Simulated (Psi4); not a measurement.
# GeH3O (SMILES [O][GeH3]): UB3LYP/def2-TZVP, part 2 of 2

Psi4 1.11. The steps go on from the part before.

## 3. The quartet, same level

geh3o.json

```json
{
  "schema_name": "qcschema_input",
  "schema_version": 1,
  "molecule": {
    "schema_name": "qcschema_molecule",
    "schema_version": 2,
    "symbols": ["O", "Ge", "H", "H", "H"],
    "geometry": [-2.72857555, 0.79103936, 1.46888412, 0.1366272, -0.10639158, -0.10752542, -0.30651358, -0.17234302, -2.97575173, 1.03556992, -2.67982062, 0.89100587, 1.95718935, 2.02843202, 0.6451525],
    "molecular_charge": 0,
    "molecular_multiplicity": 4,
    "fix_symmetry": "c1"
  },
  "driver": "gradient",
  "model": {
    "method": "b3lyp",
    "basis": "def2-TZVP"
  },
  "keywords": {
    "reference": "uks",
    "puream": true,
    "e_convergence": 1e-09,
    "d_convergence": 1e-08,
    "scf_type": "pk",
    "dft_radial_points": 99,
    "dft_spherical_points": 590,
    "maxiter": 100,
    "scf_properties": ["LOWDIN_CHARGES", "WIBERG_LOWDIN_INDICES", "DIPOLE"]
  }
}
```

Started as:

```console
psi4 --qcschema geh3o.json -n 1 --memory 2200MB
```

stdout:

```text
Psi4 1.11 release

gradient() will perform analytic gradient computation.

   => Loading Basis Set <=

    Name: DEF2-TZVP
    Role: ORBITAL
    Keyword: BASIS

         ---------------------------------------------------------
                                   SCF
                              UKS Reference
                        1 Threads,   2098 MiB Core
         ---------------------------------------------------------

  ==> Geometry <==

    Molecular point group: c1
    Full point group: C1

    Geometry (in Bohr), charge = 0, multiplicity = 4:

       Center              X                  Y                   Z               Mass
    ------------   -----------------  -----------------  -----------------  -----------------
         O           -2.396785499701     0.748454281465     1.317221996343    15.994914619570
         GE           0.468417250299    -0.148976658535    -0.259187543657    73.921177761000
         H            0.025276470299    -0.214928098535    -3.127413853657     1.007825032230
         H            1.367359970299    -2.722405698535     0.739343746343     1.007825032230
         H            2.288979400299     1.985846941465     0.493490376343     1.007825032230

  Running in c1 symmetry.

  Rotational constants: A =      2.59764  B =      0.35596  C =      0.35586 [cm^-1]
  Rotational constants: A =  77875.30264  B =  10671.26945  C =  10668.36848 [MHz]
  Nuclear repulsion =  113.909881341768397

  Charge       = 0
  Multiplicity = 4
  Electrons    = 43
  Nalpha       = 23
  Nbeta        = 20

  ==> Algorithm <==

  SCF Algorithm Type is PK.
  DIIS enabled.
  MOM disabled.
  Fractional occupation disabled.
  Guess Type is SAD.
  Energy threshold   = 1.00e-09
  Density threshold  = 1.00e-08
  Integral threshold = 1.00e-12

  ==> Primary Basis <==

  Basis Set: DEF2-TZVP
    Blend: DEF2-TZVP
    Number of shells: 39
    Number of basis functions: 97
    Number of Cartesian functions: 109
    Spherical Harmonics?: true
    Max angular momentum: 3

  ==> DFT Potential <==

   => LibXC <=

    Version 7.1.2

   => Composite Functional: B3LYP <=

    B3LYP Hyb-GGA Exchange-Correlation Functional

    Deriv               =              1
    GGA                 =           TRUE
    Meta                =          FALSE

    Exchange Hybrid     =           TRUE
    MP2 Hybrid          =          FALSE

   => Exchange Functionals <=

    0.0800   Slater exchange
    0.7200         Becke 88

   => Exact (HF) Exchange <=

    0.2000               HF

   => Correlation Functionals <=

    0.1900   Vosko, Wilk & Nusair (VWN5_RPA)
    0.8100   Lee, Yang & Parr

   => LibXC Density Thresholds  <==

    XC_HYB_GGA_XC_B3LYP:  1.00E-15

   => Molecular Quadrature <=

    Radial Scheme          =       TREUTLER
    Pruning Scheme         =           NONE
    Nuclear Scheme         =       TREUTLER

    Blocking Scheme        =         OCTREE
    BS radius alpha        =              1
    Pruning alpha          =              1
    Radial Points          =             99
    Spherical Points       =            590
    Total Points           =         278565
    Total Blocks           =           2078
    Max Points             =            256
    Max Functions          =             96
    Weights Tolerance      =       1.00E-15

  ==> Integral Setup <==

  Using in-core PK algorithm.
   Calculation information:
      Number of atoms:                   5
      Number of AO shells:              39
      Number of primitives:             76
      Number of atomic orbitals:       109
      Number of basis functions:        97

      Integral cutoff                 1.00e-12
      Number of threads:                 1

  Performing in-core PK
  Using 22595762 doubles for integral storage.
  We computed 292187 shell quartets total.
  Whereas there are 304590 unique shell quartets.

  ==> DiskJK: Disk-Based J/K Matrices <==

    J tasked:                  Yes
    K tasked:                  Yes
    wK tasked:                  No
    Memory [MiB]:              938
    Schwarz Cutoff:          1E-12

  Cached 100.0% of DFT collocation blocks in 0.620 [GiB].

  Minimum eigenvalue in the overlap matrix is 5.5870544106E-03.
  Reciprocal condition number of the overlap matrix is 1.1728695677E-03.
    Using symmetric orthogonalization.

  ==> Pre-Iterations <==

  SCF Guess: Superposition of Atomic Densities via on-the-fly atomic UHF (no occupation information).

   -------------------------
    Irrep   Nso     Nmo
   -------------------------
     A         97      97
   -------------------------
    Total      97      97
   -------------------------

  ==> Iterations <==

                        Total Energy        Delta E     RMS |[F,P]|

   @UKS iter SAD: -2150.58174075685520   -2.15058e+03   0.00000e+00
   @UKS iter   1: -2151.99608705642640   -1.41435e+00   3.31123e-02 ADIIS/DIIS
   @UKS iter   2: -2133.56770816911512    1.84284e+01   1.12268e-01 ADIIS
   @UKS iter   3: -2152.93466929483384   -1.93670e+01   2.59183e-02 ADIIS/DIIS
   @UKS iter   4: -2153.78690202670714   -8.52233e-01   1.81345e-03 ADIIS/DIIS
   @UKS iter   5: -2153.74579504897747    4.11070e-02   3.39300e-03 ADIIS/DIIS
   @UKS iter   6: -2153.80346812273956   -5.76731e-02   3.59546e-04 ADIIS/DIIS
   @UKS iter   7: -2153.80416308419308   -6.94961e-04   1.05903e-04 ADIIS/DIIS
   @UKS iter   8: -2153.80421990399373   -5.68198e-05   2.08711e-05 DIIS
   @UKS iter   9: -2153.80422102812599   -1.12413e-06   1.63862e-05 DIIS
   @UKS iter  10: -2153.80422260007617   -1.57195e-06   3.67822e-06 DIIS
   @UKS iter  11: -2153.80422272358555   -1.23509e-07   7.71561e-07 DIIS
   @UKS iter  12: -2153.80422274980174   -2.62162e-08   5.92933e-07 DIIS
   @UKS iter  13: -2153.80422276178160   -1.19799e-08   2.14137e-07 DIIS
   @UKS iter  14: -2153.80422276348827   -1.70667e-09   1.02220e-07 DIIS
   @UKS iter  15: -2153.80422276372383   -2.35559e-10   5.61179e-08 DIIS
   @UKS iter  16: -2153.80422276378931   -6.54836e-11   2.34424e-08 DIIS
   @UKS iter  17: -2153.80422276380159   -1.22782e-11   1.14156e-08 DIIS
   @UKS iter  18: -2153.80422276379932    2.27374e-12   2.14174e-09 DIIS
  Energy and wave function converged.

  ==> Post-Iterations <==

   Electrons on quadrature grid:
      Nalpha   =   22.9999999197 ; deviation = -8.030e-08
      Nbeta    =   20.0000000299 ; deviation = 2.993e-08
      Ntotal   =   42.9999999496 ; deviation = -5.037e-08

   @Spin Contamination Metric:   1.190094009E-02
   @S^2 Expected:                3.750000000E+00
   @S^2 Observed:                3.761900940E+00
   @S   Expected:                1.500000000E+00
   @S   Observed:                1.500000000E+00

    Orbital Energies [Eh]
    ---------------------

    Alpha Occupied:

       1A   -398.755378     2A    -49.798611     3A    -44.319532
       4A    -44.319011     5A    -44.318858     6A    -19.300444
       7A     -6.235756     8A     -4.408426     9A     -4.406874
      10A     -4.406593    11A     -1.241099    12A     -1.232026
      13A     -1.231194    14A     -1.228789    15A     -1.228242
      16A     -1.078375    17A     -0.596048    18A     -0.501425
      19A     -0.501175    20A     -0.463447    21A     -0.379444
      22A     -0.377952    23A     -0.080271

    Alpha Virtual:

      24A      0.008406    25A      0.038014    26A      0.039991
      27A      0.159034    28A      0.168522    29A      0.172781
      30A      0.184291    31A      0.184934    32A      0.243244
      33A      0.344386    34A      0.348140    35A      0.378970
      36A      0.413111    37A      0.448554    38A      0.460366
      39A      0.463188    40A      0.482290    41A      0.495008
      42A      0.727499    43A      0.833936    44A      0.836457
      45A      0.867009    46A      0.933343    47A      0.941182
      48A      0.951889    49A      0.952502    50A      0.976049
      51A      1.111804    52A      1.130710    53A      1.147192
      54A      1.268883    55A      1.398976    56A      1.406818
      57A      1.713911    58A      1.715890    59A      1.778556
      60A      1.793470    61A      1.854086    62A      1.893367
      63A      1.897237    64A      1.933131    65A      1.967857
      66A      2.251535    67A      2.252965    68A      2.271600
      69A      2.389650    70A      2.425576    71A      2.433530
      72A      2.577798    73A      2.589015    74A      2.609334
      75A      2.721745    76A      2.729834    77A      2.830410
      78A      2.854367    79A      2.857657    80A      3.181937
      81A      4.291318    82A      4.295313    83A      4.639977
      84A      4.949262    85A      4.951586    86A      5.001597
      87A      5.002445    88A      5.107001    89A      5.109860
      90A      5.111609    91A      5.657745    92A      6.024624
      93A      6.030148    94A      6.326737    95A      6.328560
      96A      6.735308    97A     43.178993

    Beta Occupied:

       1A   -398.754694     2A    -49.797427     3A    -44.318262
       4A    -44.318058     5A    -44.317282     6A    -19.252281
       7A     -6.233590     8A     -4.405616     9A     -4.405110
      10A     -4.404195    11A     -1.234084    12A     -1.228855
      13A     -1.227867    14A     -1.226762    15A     -1.226032
      16A     -0.951216    17A     -0.560389    18A     -0.410561
      19A     -0.372404    20A     -0.370020

    Beta Virtual:

      21A     -0.245630    22A     -0.243156    23A      0.002410
      24A      0.024884    25A      0.057209    26A      0.057726
      27A      0.179492    28A      0.180294    29A      0.193328
      30A      0.210328    31A      0.213421    32A      0.267062
      33A      0.356499    34A      0.361305    35A      0.399023
      36A      0.421982    37A      0.472459    38A      0.482990
      39A      0.484567    40A      0.519264    41A      0.527087
      42A      0.753663    43A      0.850137    44A      0.851544
      45A      0.884272    46A      0.953499    47A      0.955759
      48A      0.973363    49A      0.976609    50A      1.002942
      51A      1.131483    52A      1.153313    53A      1.169480
      54A      1.291824    55A      1.478960    56A      1.486882
      57A      1.740905    58A      1.741510    59A      1.807233
      60A      1.833411    61A      1.892976    62A      1.928385
      63A      1.931712    64A      1.967818    65A      1.990413
      66A      2.279764    67A      2.281950    68A      2.299681
      69A      2.422407    70A      2.492279    71A      2.499048
      72A      2.591787    73A      2.601473    74A      2.645983
      75A      2.770710    76A      2.775277    77A      2.860528
      78A      2.871506    79A      2.876957    80A      3.241531
      81A      4.299188    82A      4.303190    83A      4.658960
      84A      5.067747    85A      5.067854    86A      5.082556
      87A      5.083013    88A      5.157798    89A      5.174924
      90A      5.176958    91A      5.685372    92A      6.193787
      93A      6.198978    94A      6.423913    95A      6.425528
      96A      6.804100    97A     43.229198

    Final Occupation by Irrep:
              A
    DOCC [    20 ]
    SOCC [     3 ]
    NA   [    23 ]
    NB   [    20 ]

  @UKS Final Energy: -2153.80422276379932

   => Energetics <=

    Nuclear Repulsion Energy =            113.9098813417683971
    One-Electron Energy =               -3225.7622709192678485
    Two-Electron Energy =                1029.3968261007614728
    DFT Exchange-Correlation Energy =     -71.3486592870618068
    Empirical Dispersion Energy =           0.0000000000000000
    VV10 Nonlocal Energy =                  0.0000000000000000
    Total Energy =                      -2153.8042227637993165

  UHF NO Occupations:
  HONO-2 :   21  A 1.0000000
  HONO-1 :   22  A 1.0000000
  HONO-0 :   23  A 1.0000000
  LUNO+0 :   24  A 0.0023419
  LUNO+1 :   25  A 0.0020290
  LUNO+2 :   26  A 0.0009133
  LUNO+3 :   27  A 0.0004859

Computation Completed

Properties will be evaluated at   0.000000,   0.000000,   0.000000 [a0]

Properties computed using the SCF density matrix

 Multipole Moments:

 ------------------------------------------------------------------------------------
     Multipole            Electronic (a.u.)      Nuclear  (a.u.)        Total (a.u.)
 ------------------------------------------------------------------------------------

 L = 1.  Multiply by 2.5417464519 to convert [e a0] to [Debye]
 Dipole X            :          0.3973546           -0.5033161           -0.1059615
 Dipole Y            :         -0.1592419            0.2688943            0.1096524
 Dipole Z            :         -0.2413112            0.3491948            0.1078837
 Magnitude           :                                                    0.1867897

 ------------------------------------------------------------------------------------
  Lowdin Charges: (a.u.)
   Center  Symbol    Alpha    Beta     Spin     Total
       1     O     4.75346  3.10651  1.64694  0.14003
       2    GE    16.58414 15.57338  1.01076 -0.15752
       3     H     0.55407  0.44136  0.11271  0.00457
       4     H     0.55408  0.44134  0.11274  0.00458
       5     H     0.55425  0.43741  0.11684  0.00834

  Total alpha = 23.00000, Total beta = 20.00000, Total charge = -0.00000

  Wiberg Bond Indices using Orthogonal Lowdin Orbitals:

  Total Bond Index:
  Irrep: 1 Size: 5 x 5

                 1                   2                   3                   4                   5

    1     0.00000000000000     1.59362475921117     0.12676981091818     0.12678884771946     0.14196703702990
    2     1.59362475921117     0.00000000000000     0.89061547344568     0.89058496861027     0.87170971615588
    3     0.12676981091818     0.89061547344568     0.00000000000000     0.01657016688780     0.01603841514226
    4     0.12678884771946     0.89058496861027     0.01657016688780     0.00000000000000     0.01604090356507
    5     0.14196703702990     0.87170971615588     0.01603841514226     0.01604090356507     0.00000000000000

  Alpha Contribution:
  Irrep: 1 Size: 5 x 5

                 1                   2                   3                   4                   5

    1     0.00000000000000     0.76748677980735     0.01310599706941     0.01310537440643     0.01781044122587
    2     0.76748677980735     0.00000000000000     0.50929253647277     0.50929195328271     0.50057135842062
    3     0.01310599706941     0.50929253647277     0.00000000000000     0.00897189870906     0.00893882458212
    4     0.01310537440643     0.50929195328271     0.00897189870906     0.00000000000000     0.00893883017746
    5     0.01781044122587     0.50057135842062     0.00893882458212     0.00893883017746     0.00000000000000

  Beta Contribution:
  Irrep: 1 Size: 5 x 5

                 1                   2                   3                   4                   5

    1     0.00000000000000     0.82613797940382     0.11366381384877     0.11368347331303     0.12415659580402
    2     0.82613797940382     0.00000000000000     0.38132293697291     0.38129301532756     0.37113835773525
    3     0.11366381384877     0.38132293697291     0.00000000000000     0.00759826817874     0.00709959056014
    4     0.11368347331303     0.38129301532756     0.00759826817874     0.00000000000000     0.00710207338761
    5     0.12415659580402     0.37113835773525     0.00709959056014     0.00710207338761     0.00000000000000

  Atomic Valences:

 #  #
 Irrep: 1
      1:    1.989150454878710
      2:    4.246534917422994
      3:    1.049993866393921
      4:    1.049984886782610
      5:    1.045756071893099

	total time  =         20 seconds =       0.33 minutes

         ------------------------------------------------------------
                                   SCF GRAD
         ------------------------------------------------------------

  ==> Geometry <==

    Molecular point group: c1
    Full point group: C1

    Geometry (in Bohr), charge = 0, multiplicity = 4:

       Center              X                  Y                   Z               Mass
    ------------   -----------------  -----------------  -----------------  -----------------
         O           -2.396785499701     0.748454281465     1.317221996343    15.994914619570
         GE           0.468417250299    -0.148976658535    -0.259187543657    73.921177761000
         H            0.025276470299    -0.214928098535    -3.127413853657     1.007825032230
         H            1.367359970299    -2.722405698535     0.739343746343     1.007825032230
         H            2.288979400299     1.985846941465     0.493490376343     1.007825032230

  Nuclear repulsion =  113.909881341768397

  ==> Basis Set <==

  Basis Set: DEF2-TZVP
    Blend: DEF2-TZVP
    Number of shells: 39
    Number of basis functions: 97
    Number of Cartesian functions: 109
    Spherical Harmonics?: true
    Max angular momentum: 3

  ==> DirectJKGrad: Integral-Direct SCF Gradients <==

    Gradient:                    1
    J tasked:                  Yes
    K tasked:                  Yes
    wK tasked:                  No
    Integrals threads:           1
    Schwarz Cutoff:          1E-12

  ==> DFT Potential <==

   => LibXC <=

    Version 7.1.2

   => Composite Functional: B3LYP <=

    B3LYP Hyb-GGA Exchange-Correlation Functional

    Deriv               =              1
    GGA                 =           TRUE
    Meta                =          FALSE

    Exchange Hybrid     =           TRUE
    MP2 Hybrid          =          FALSE

   => Exchange Functionals <=

    0.0800   Slater exchange
    0.7200         Becke 88

   => Exact (HF) Exchange <=

    0.2000               HF

   => Correlation Functionals <=

    0.1900   Vosko, Wilk & Nusair (VWN5_RPA)
    0.8100   Lee, Yang & Parr

   => LibXC Density Thresholds  <==

    XC_HYB_GGA_XC_B3LYP:  1.00E-15

   => Molecular Quadrature <=

    Radial Scheme          =       TREUTLER
    Pruning Scheme         =           NONE
    Nuclear Scheme         =       TREUTLER

    Blocking Scheme        =         OCTREE
    BS radius alpha        =              1
    Pruning alpha          =              1
    Radial Points          =             99
    Spherical Points       =            590
    Total Points           =         278565
    Total Blocks           =           2078
    Max Points             =            256
    Max Functions          =             96
    Weights Tolerance      =       1.00E-15

  -Total Gradient:
     Atom            X                  Y                   Z
    ------   -----------------  -----------------  -----------------
       1        0.075174569569    -0.030128872210    -0.045629090107
       2       -0.069902404551     0.032772058553     0.045507946079
       3       -0.002706343331    -0.000229993257     0.003326277687
       4       -0.003846978112     0.001901581754     0.000036665227
       5        0.001283943426    -0.004314750144    -0.003242753060

	total time  =          7 seconds =       0.12 minutes

    Psi4 run time: 0:00:26.45
```

The result, in JSON:

```text
{
 "driver": "gradient",
 "model": {
  "method": "b3lyp",
  "basis": "def2-TZVP"
 },
 "success": true,
 "return_result": [0.07517456956863411, -0.03012887221003561, -0.04562909010689456, -0.06990240455060392, 0.032772058552948395, 0.04550794607879767, -0.002706343330887255, -0.00022999325681112136, 0.003326277687495771, -0.003846978112307685, 0.0019015817542862995, 3.6665227484931895e-05, 0.0012839434258579002, -0.004314750143635804, -0.0032427530596433295],
 "properties": {
  "calcinfo_nbasis": 97,
  "calcinfo_nmo": 97,
  "calcinfo_nalpha": 23,
  "calcinfo_nbeta": 20,
  "calcinfo_natom": 5,
  "nuclear_repulsion_energy": 113.9098813417684,
  "return_energy": -2153.8042227637993,
  "return_gradient": [0.07517456956863411, -0.03012887221003561, -0.04562909010689456, -0.06990240455060392, 0.032772058552948395, 0.04550794607879767, -0.002706343330887255, -0.00022999325681112136, 0.003326277687495771, -0.003846978112307685, 0.0019015817542862995, 3.6665227484931895e-05, 0.0012839434258579002, -0.004314750143635804, -0.0032427530596433295],
  "scf_one_electron_energy": -3225.762270919268,
  "scf_two_electron_energy": 1029.3968261007615,
  "scf_xc_energy": -71.3486592870618,
  "scf_dipole_moment": [-0.10596151792679764, 0.10965240865666714, 0.10788368161097406],
  "scf_total_energy": -2153.8042227637993,
  "scf_total_gradient": [0.07517456956863411, -0.03012887221003561, -0.04562909010689456, -0.06990240455060392, 0.032772058552948395, 0.04550794607879767, -0.002706343330887255, -0.00022999325681112136, 0.003326277687495771, -0.003846978112307685, 0.0019015817542862995, 3.6665227484931895e-05, 0.0012839434258579002, -0.004314750143635804, -0.0032427530596433295],
  "scf_iterations": 18
 }
}
```

It took 28 s on 1 thread of Intel Xeon 6975P-C (Granite Rapids), shared host; peak memory 1.1 GiB.

## 4. Summary of results

What follows sums up all 2 parts.

Level: UB3LYP/def2-TZVP.

| quantity | value |
| --- | --- |
| doublet: total energy | -2154.03575 Eh |
| doublet: dipole moment | 2.09 D |
| doublet: HOMO energy (highest over α and β) | -8.12 eV |
| doublet: LUMO energy (lowest over α and β) | -4.66 eV |
| doublet: ⟨S²⟩ | 0.754 |
| doublet: largest force on an atom | 0.216 eV/Å |
| quartet: total energy | -2153.80422 Eh |
| quartet: dipole moment | 0.47 D |
| quartet: HOMO energy (highest over α and β) | -2.18 eV |
| quartet: ⟨S²⟩ | 3.762 |
| quartet: largest force on an atom | 4.780 eV/Å |
| vertical energy of the quartet above the doublet | 6.300 eV |

What this shows: At this shape the quartet lies 6.30 eV (145 kcal/mol) above the doublet. Mulliken charges (doublet) run from -0.34 on O1 to +0.37 on Ge2; they depend strongly on the basis.
